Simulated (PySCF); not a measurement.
# C6H7FO: runs on many settings

Aim: see how C6H7FO (`CC1(C)C=C(F)C1=O`) answers to the choice of functional, basis, grid and SCF options.

Programs: PySCF 2.14.0, with density-fitted response routines of our own. Each step states its level of theory. These are calculated values for one molecule, in the gas phase or a continuum, unless marked as measured. Atoms are numbered from 0 throughout.

### Step 1. The molecule as given

15 atoms, charge 0, multiplicity 1; geometry from: GFN2-xTB.

Bonds of the start (Å): C0–C1 1.52, C1–C2 1.52, C1–C3 1.53, C3–C4 1.34, C4–F5 1.33, C4–C6 1.48, C6–O7 1.19, C6–C1 1.56, C0–H8 1.09, C0–H9 1.09, C0–H10 1.09, C2–H11 1.09, C2–H12 1.09, C2–H13 1.09, C3–H14 1.07.

### Step 2. TDDFT and polarisability: WP04/6-31++G**

Job settings and geometry (Å):

```
{"job": {"kind": "uv", "xc": "WP04", "basis": "6-31++G**", "nstates": 12, "ntriplets": 2, "tda": true, "scf": {"aux": "def2-qzvpp-jkfit"}}, "charge": 0, "multiplicity": 1}
C     -0.637874    -1.379529    -0.514977
C     -0.133743    -0.027757    -0.030302
C     -1.235444     1.022050    -0.005060
C      0.737574    -0.074513     1.220989
C      1.838727     0.336739     0.581689
F      3.086674     0.564338     0.989004
C      1.172403     0.447649    -0.734893
O      1.469422     0.757892    -1.847434
H     -1.026110    -1.287792    -1.526363
H      0.167269    -2.110943    -0.519274
H     -1.434294    -1.740161     0.132802
H     -1.637419     1.160378    -1.005623
H     -0.847784     1.975434     0.347060
H     -2.041542     0.707327     0.654531
H      0.517728    -0.343122     2.235939
```

Method: TDA WP04/6-31++G**, vertical, gas phase, core orbitals frozen in the response.

On the command line:

```console
OMP_NUM_THREADS=1 python probes_run.py task.json out
```

One launch serves the whole session: the jobs run in the order shown.

Standard output:

```text
final grid: 127664 points
cycle   1  E = -416.5118319212  dE =  1.265e+00  |g| = 1.191e+00  |ddm| = 9.613e+00
cycle   2  E = -415.3335016859  dE =  1.178e+00  |g| = 2.643e+00  |ddm| = 6.808e+00
cycle   3  E = -416.7496823999  dE = -1.416e+00  |g| = 4.313e-01  |ddm| = 5.674e+00
cycle   4  E = -416.7893881866  dE = -3.971e-02  |g| = 1.716e-01  |ddm| = 1.532e+00
cycle   5  E = -416.7941472420  dE = -4.759e-03  |g| = 9.294e-02  |ddm| = 4.836e-01
cycle   6  E = -416.7963565218  dE = -2.209e-03  |g| = 1.949e-02  |ddm| = 1.919e-01
cycle   7  E = -416.7964399897  dE = -8.347e-05  |g| = 6.354e-03  |ddm| = 5.450e-02
cycle   8  E = -416.7964477531  dE = -7.763e-06  |g| = 1.448e-03  |ddm| = 1.072e-02
cycle   9  E = -416.7964481535  dE = -4.004e-07  |g| = 5.011e-04  |ddm| = 6.017e-03
cycle  10  E = -416.7964482061  dE = -5.256e-08  |g| = 1.086e-04  |ddm| = 1.405e-03
cycle  11  E = -416.7964482082  dE = -2.092e-09  |g| = 6.209e-05  |ddm| = 5.349e-04
cycle  12  E = -416.7964482091  dE = -9.150e-10  |g| = 3.853e-06  |ddm| = 2.167e-04
converged SCF energy = -416.7964482091

Static polarisability (au): isotropic 65.695, principal 52.404 69.113 75.567

Singlet excitations
state   eV       nm        f      main configurations
  1   3.8870    319.0   0.00014   H->L 0.99
  2   5.6254    220.4   0.10454   H-1->L 0.84, H-3->L 0.08
  3   6.5755    188.6   0.00086   H-2->L 0.95
  4   6.9404    178.6   0.00345   H->L+2 0.89
  5   7.0422    176.1   0.03265   H->L+1 0.53, H-3->L 0.39
  6   7.1438    173.6   0.01725   H->L+1 0.45, H-3->L 0.40, H-5->L 0.08
  7   7.3910    167.8   0.00021   H-4->L 0.95
  8   7.5967    163.2   0.03572   H-1->L+1 0.98
  9   7.7294    160.4   0.00847   H->L+3 0.90
 10   7.8114    158.7   0.00116   H-7->L 0.98
 11   7.8976    157.0   0.02252   H->L+4 0.76, H-5->L 0.09
 12   7.9680    155.6   0.02920   H-5->L 0.40, H-6->L 0.34, H->L+4 0.14

Triplet excitations (Tamm-Dancoff, eV): 3.4551 3.5513
```

It took 52 s on 1 thread of Arm Neoverse N1, shared host; peak memory 0.78 GiB.

The orbitals next to the gap, with their largest atomic shares:

```
orbital      eV                         atoms
 HOMO−3  -11.37     C0 20 %, C2 20 %, C1 19 %
 HOMO−2  -11.26     C3 24 %, C1 21 %, C2 12 %
 HOMO−1   -9.22     C3 35 %, C4 30 %, F5 11 %
   HOMO   -8.69     O7 54 %, C1 15 %, C6 10 %
   LUMO   -3.92     C3 36 %, C6 28 %, O7 20 %
 LUMO+1   -1.15  H10 13 %, H13 13 %, H14 10 %
 LUMO+2   -0.95      C4 28 %, C6 20 %, O7 9 %
```

With each of the 12 states as a Gaussian band of 0.4 eV half-width at 1/e, the curve within the window shown has maxima at 220 nm (ε 4,200), 160 nm (ε 3,400) L/(mol cm). Beyond the last state computed it falls off for lack of states. The curve at chosen wavelengths:

```json
{"nm": "150", "ε (L/mol/cm)": "1216"}
{"nm": "159", "ε (L/mol/cm)": "3435"}
{"nm": "168", "ε (L/mol/cm)": "2754"}
{"nm": "177", "ε (L/mol/cm)": "2270"}
{"nm": "186", "ε (L/mol/cm)": "851"}
{"nm": "195", "ε (L/mol/cm)": "276"}
{"nm": "204", "ε (L/mol/cm)": "1184"}
{"nm": "214", "ε (L/mol/cm)": "3539"}
{"nm": "223", "ε (L/mol/cm)": "4124"}
{"nm": "232", "ε (L/mol/cm)": "2591"}
{"nm": "241", "ε (L/mol/cm)": "1003"}
{"nm": "250", "ε (L/mol/cm)": "266"}
{"nm": "259", "ε (L/mol/cm)": "53"}
{"nm": "268", "ε (L/mol/cm)": "9"}
{"nm": "277", "ε (L/mol/cm)": "2"}
{"nm": "286", "ε (L/mol/cm)": "2"}
{"nm": "295", "ε (L/mol/cm)": "3"}
{"nm": "304", "ε (L/mol/cm)": "5"}
{"nm": "313", "ε (L/mol/cm)": "5"}
{"nm": "323", "ε (L/mol/cm)": "6"}
{"nm": "332", "ε (L/mol/cm)": "5"}
{"nm": "341", "ε (L/mol/cm)": "4"}
{"nm": "350", "ε (L/mol/cm)": "3"}
{"nm": "359", "ε (L/mol/cm)": "2"}
{"nm": "368", "ε (L/mol/cm)": "1"}
{"nm": "377", "ε (L/mol/cm)": "1"}
```

Leading natural transition orbitals of singlet state 2: the hole lies on C3, C4 about 23 % each; C1 11 %; F5 11 %; the particle on C6 34 %; O7 24 %; C3 21 %.

Leading natural transition orbitals of singlet state 1: the hole lies on O7 57 %; C1 14 %; C4 10 %; the particle on C3, C6 about 28 % each; O7 22 %; C4 10 %.

Ground-state properties from the same run:

```
           property  computed
  dipole moment (D)      4.10
polarisability (Å³)      9.73
 HOMO–LUMO gap (eV)      4.77
      −ε(HOMO) (eV)      8.69
```

Orbitals, density, ELF and potential are computed afterwards from the orbital file.

Frontier orbitals at WP04/6-31++G**, with the share of their density that lies nearest to each atom:

```
orbital  energy (eV)                                   lies on
   HOMO        -8.69   O7 55 %; C1 14 %; C4, C6 about 9 % each
   LUMO        -3.92  C3, C6 about 27 % each; O7 20 %; C4 12 %
```

ELF in a plane through or near 7 of the atoms.

Ten even steps from '0' (0.00) to '9' (1.00):
```
0000000000000000000000000000
0000000000000000000000000000
0000000000000000000000000000
0000000000001686100000000000
0000000000006999610000000000
0000000000005999721000000000
0000000002100698354100000000
0000132016400162655200000000
0000367337611388354100000000
0001584744424247410000000000
0001586742323336410000000000
0000367337611388354100000000
0000132016400162555200000000
0000000002100698254100000000
0000000000004999721000000000
0000000000005999610000000000
0000000000001586200000000000
0000000000000000000000000000
0000000000000000000000000000
0000000000000000000000000000
```
The map spans 11.8 Å across and 9.5 Å up, centred on the molecule. Atoms in the plane (x, y in Å): C0 (1.0, -1.3), C1 (0.1, 0.0), C2 (1.0, 1.3), C4 (-2.0, 0.0), F5 (-3.3, 0.0), H9 (0.4, -2.1), H12 (0.3, 2.1).

On the surface of density 0.002 e/bohr³ the electrostatic potential runs from -1.63 V near O7 to 1.55 V near H14.

### Step 3. TDDFT and polarisability: PBE0/def2-SVPD

Same as in step 2 but for these lines:

```diff
@@ -1,2 +1,2 @@
-{"job": {"kind": "uv", "xc": "WP04", "basis": "6-31++G**", "nstates": 12, "ntriplets": 2, "tda": true, "scf": {"aux": "def2-qzvpp-jkfit"}}, "charge": 0, "multiplicity": 1}
+{"job": {"kind": "uv", "xc": "PBE0", "basis": "def2-SVPD", "nstates": 1, "ntriplets": 5, "tda": true, "scf": {"aux": "def2-qzvpp-jkfit"}}, "charge": 0, "multiplicity": 1}
 C     -0.637874    -1.379529    -0.514977
```

With the program's defaults for keys left out, this is: TDA PBE0/def2-SVPD, vertical, gas phase, core orbitals frozen in the response.

Standard output:

```text
final grid: 127664 points
cycle   1  E = -406.9892619175  dE =  1.289e+00  |g| = 8.364e-01  |ddm| = 8.821e+00
cycle   2  E = -406.5105485129  dE =  4.787e-01  |g| = 1.769e+00  |ddm| = 3.664e+00
cycle   3  E = -407.1260654601  dE = -6.155e-01  |g| = 1.886e-01  |ddm| = 2.769e+00
cycle   4  E = -407.1327605283  dE = -6.695e-03  |g| = 8.881e-02  |ddm| = 4.584e-01
cycle   5  E = -407.1343751040  dE = -1.615e-03  |g| = 3.314e-02  |ddm| = 2.493e-01
cycle   6  E = -407.1346463566  dE = -2.713e-04  |g| = 7.421e-03  |ddm| = 1.024e-01
cycle   7  E = -407.1346572844  dE = -1.093e-05  |g| = 2.493e-03  |ddm| = 1.809e-02
cycle   8  E = -407.1346584935  dE = -1.209e-06  |g| = 5.826e-04  |ddm| = 4.264e-03
cycle   9  E = -407.1346585607  dE = -6.718e-08  |g| = 2.329e-04  |ddm| = 1.654e-03
cycle  10  E = -407.1346585723  dE = -1.165e-08  |g| = 3.669e-05  |ddm| = 6.336e-04
cycle  11  E = -407.1346585726  dE = -2.772e-10  |g| = 1.886e-05  |ddm| = 1.315e-04
converged SCF energy = -407.1346585726

Static polarisability (au): isotropic 71.176, principal 59.523 73.716 80.290

Singlet excitations
state   eV       nm        f      main configurations
  1   3.8504    322.0   0.00021   H->L 0.98

Triplet excitations (Tamm-Dancoff, eV): 3.3433 3.5977 6.0896 6.3030 6.7558
```

Run time: 48 s. Hardware: 1 thread of Arm Neoverse N1, shared host; peak memory 0.92 GiB.

In short: HOMO -7.59 eV, LUMO -1.83 eV; lowest singlet 3.85 eV.

### Step 4. Nuclear shieldings: PBE0/pcSseg-1 in acetone

Same as in step 3 but for these lines:

```diff
@@ -1,2 +1,2 @@
-{"job": {"kind": "uv", "xc": "PBE0", "basis": "def2-SVPD", "nstates": 1, "ntriplets": 5, "tda": true, "scf": {"aux": "def2-qzvpp-jkfit"}}, "charge": 0, "multiplicity": 1}
+{"job": {"kind": "nmr", "xc": "PBE0", "basis": "pcSseg-1", "solvent": "acetone", "pop": false}, "charge": 0, "multiplicity": 1}
 C     -0.637874    -1.379529    -0.514977
```

With the program's defaults for keys left out, this is: GIAO PBE0/pcSseg-1 NMR shielding, non-relativistic, IEF-PCM acetone.

Standard output:

```text
coarse grid: 13032 points
cycle   1  E = -407.1716661261  dE =  1.329e+00  |g| = 8.481e-01  |ddm| = 3.593e+00
cycle   2  E = -406.8333661318  dE =  3.383e-01  |g| = 1.596e+00  |ddm| = 2.008e+00
cycle   3  E = -407.3030506838  dE = -4.697e-01  |g| = 1.685e-01  |ddm| = 1.470e+00
cycle   4  E = -407.3085987880  dE = -5.548e-03  |g| = 6.448e-02  |ddm| = 1.868e-01
cycle   5  E = -407.3094103049  dE = -8.115e-04  |g| = 2.333e-02  |ddm| = 7.112e-02
cycle   6  E = -407.3095372516  dE = -1.269e-04  |g| = 5.255e-03  |ddm| = 2.337e-02
cycle   7  E = -407.3095427877  dE = -5.536e-06  |g| = 1.710e-03  |ddm| = 4.749e-03
final grid: 127664 points
cycle   8  E = -407.3757669378  dE = -2.868e-05  |g| = 1.299e-02  |ddm| = 3.832e-02
cycle   9  E = -407.3756913738  dE =  7.556e-05  |g| = 2.398e-02  |ddm| = 2.898e-02
cycle  10  E = -407.3758006215  dE = -1.092e-04  |g| = 2.233e-03  |ddm| = 1.918e-02
cycle  11  E = -407.3758016975  dE = -1.076e-06  |g| = 1.966e-04  |ddm| = 1.711e-03
cycle  12  E = -407.3758017043  dE = -6.801e-09  |g| = 1.062e-04  |ddm| = 3.132e-04
cycle  13  E = -407.3758017070  dE = -2.658e-09  |g| = 1.867e-05  |ddm| = 9.955e-05
cycle  14  E = -407.3758017071  dE = -6.924e-11  |g| = 7.101e-06  |ddm| = 2.306e-05
converged SCF energy = -407.3758017071

GIAO shielding tensors (ppm)
atom      isotropic    diamagn.    paramagn.     s11        s22        s33       span
  0 C      163.502     246.115     -82.614    144.275    158.886    187.344     43.069
  1 C      132.573     249.236    -116.663    127.220    127.600    142.898     15.679
  2 C      163.396     246.149     -82.753    144.085    158.805    187.296     43.211
  3 C       21.358     256.408    -235.050    -90.187     14.052    140.210    230.397
  4 C       30.158     258.095    -227.937    -54.657     70.645     74.485    129.142
  5 F      281.987     471.259    -189.272    172.913    311.615    361.433    188.520
  6 C      -14.460     252.245    -266.704    -90.470    -20.493     67.585    158.055
  7 O     -203.010     400.502    -603.512   -689.113   -270.693    350.775   1039.887
  8 H       30.197      30.095       0.102     26.470     28.184     35.937      9.467
  9 H       30.617      29.894       0.723     26.906     28.530     36.415      9.509
 10 H       30.169      29.750       0.419     26.546     28.229     35.732      9.186
 11 H       30.197      30.103       0.094     26.473     28.181     35.938      9.465
 12 H       30.621      29.905       0.716     26.913     28.546     36.403      9.490
 13 H       30.167      29.758       0.408     26.551     28.225     35.723      9.172
 14 H       23.482      31.152      -7.670     19.465     24.752     26.229      6.765
```

Wall time 32 s (1 thread of Arm Neoverse N1, shared host); peak memory 0.91 GiB.

Shifts follow as δ = σ(reference) − σ, with reference shieldings (ppm) from runs at the same level and on the same kind of geometry: ¹H TMS 31.69, ¹³C TMS 187.8, ¹⁹F CFCl3 174.5, ¹⁷O H2O 343.9. The references are single molecules in the same continuum, so shifts against H2O, NH3, PH3, H3PO4 or CFCl3 are not on the usual liquid scales and can be off by tens of ppm. Atoms listed in one row are averaged.

```
                     atoms                               environment  σ (ppm)  δ (ppm)
                        C6                    ketone carbonyl carbon    -14.5    202.3
                        C3                β carbon of a C=C–C=O unit     21.4    166.5
                        C4                α carbon of a C=C–C=O unit     30.2    157.7
                        C1     quaternary sp3 carbon α to a carbonyl    132.6     55.3
                    C0, C2                             methyl carbon    163.4     24.4
                       H14  hydrogen on a β carbon of a C=C–C=O unit    23.48     8.21
H8, H9, H10, H11, H12, H13               hydrogen on a methyl carbon    30.33     1.36
                        F5                          vinylic fluorine    282.0   -107.4
                        O7                             ketone oxygen   -203.0    546.9
```

Ring of atoms C1, C3, C4, C6: NICS(0) -2.9, NICS(1) -2.5, NICS(1)zz 0.0 ppm (means of both faces).

(Part 1 of 3 ends here.)
